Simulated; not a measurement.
**Sm2Sb: a trial structure relaxed**

Where does this trial cell of Sm2Sb go when cell and atoms are let free?

Method: DFT PBE, scalar-relativistic, plane waves, PAW; 4f electrons in the core of a trivalent norm-conserving potential.

## Step 1: The starting structure

The structure is cubic, space group Fd-3m (No. 227). The conventional cell has a = 8.841 Å, b = 8.841 Å, c = 8.841 Å, α = 90.00°, β = 90.00°, γ = 90.00°. Sm (site symmetry -3m) is surrounded by 6 Sm at 3.13 Å and 6 Sb at 3.67 Å. Sb (site symmetry -43m) is surrounded by 12 Sm at 3.67 Å and 4 Sb at 3.83 Å.

Structure file:

```cif
data_structure
_symmetry_space_group_name_H-M 'Fd-3m:1'
_symmetry_Int_Tables_number 227
_cell_length_a 8.8410
_cell_length_b 8.8410
_cell_length_c 8.8410
_cell_angle_alpha 90.000
_cell_angle_beta 90.000
_cell_angle_gamma 90.000
_cell_volume 691.05
loop_
_atom_site_label
_atom_site_type_symbol
_atom_site_symmetry_multiplicity
_atom_site_Wyckoff_symbol
_atom_site_fract_x
_atom_site_fract_y
_atom_site_fract_z
_atom_site_occupancy
Sm1 Sm 16 d 0.12500 0.62500 0.12500 1
Sb1 Sb 8 a 0.50000 0.00000 0.50000 1
```

Recipe of the guess: species swapped into a database cell of TmCo2 (Fd-3m, No. 227), with Sb on the Tm sites and Sm on the Co sites. Lengths come from tabulated atomic sizes and are only a guess.

## Step 2: A first look at the guess

The input, input.yaml:

```yaml
crystal:
  lattice:
    - [0.0, 4.42050762, 4.42050762]
    - [4.42050762, 0.0, 4.42050762]
    - [4.42050762, 4.42050762, 0.0]
  atoms:
    - { symbol: Sm, position: [0.125, 0.125, 0.125] }
    - { symbol: Sm, position: [0.625, 0.125, 0.125] }
    - { symbol: Sm, position: [0.125, 0.125, 0.625] }
    - { symbol: Sm, position: [0.125, 0.625, 0.125] }
    - { symbol: Sb, position: [0.5, 0.5, 0.5] }
    - { symbol: Sb, position: [0.75, 0.75, 0.75] }
basis:
  ecutwfc: 690
kpoints:
  mp_grid: { grid: [4, 4, 4] }
hamiltonian:
  xc: pbe
  pseudopotentials:
    kind: paw
    paw: { Sm: "pseudopotentials/pbe/nc/lanthanide_3plus/Sm.nc.paw" }
scf:
  occupations: { method: gaussian, width: 0.1 }
  lower_state_search: "off"
output:
  forces: true
  stress: true
  eigenvalues: true
```

Launch:

```
$ dft run input.yaml --threads 1 --pin off --max-ram 2560MiB --backend cpu --events-out ev --progress --plain --runs-dir out
```

What it wrote, cut to the lines that bear on the results:

```text
[...]
SCF converged after 9 iterations
Free energy (F): -17330.607899 eV
[...]
E sigma→0 (E₀):  -17330.586665 eV
Entropy (-TS):   -0.042468 eV (-7.078 meV/atom)
Fermi energy:    12.039275 eV
[...]
--- Forces (eV/Å), atoms counted from 1 ---
  atom   1  Sm     0.00000000    -0.00000000    -0.00000000
  atom   2  Sm     0.00000000    -0.00000000    -0.00000000
  atom   3  Sm     0.00000000    -0.00000000     0.00000000
  atom   4  Sm     0.00000000    -0.00000000     0.00000000
  atom   5  Sb     0.00000000     0.00000000     0.00000000
  atom   6  Sb     0.00000000     0.00000000     0.00000000
[...]
--- Stress (GPa, compression-positive) ---
        1.644856       0.000000       0.000000
        0.000000       1.644856      -0.000000
       -0.000000       0.000000       1.644856
  P = ⅓ Tr σ = 1.6449 GPa (16.449 kbar)
--- Band table (eV; the first three rows and the last of 8) ---
[...]
```

Run time: 12 s. Hardware: 1 thread of Arm Neoverse V1, shared host; peak memory 0.51 GiB.

Read-out: pressure 1.6 GPa, largest force 0.00 eV/Å, gap on this mesh none (metal). The coarse relaxation is skipped.

(Part 1 of 3 ends here.)
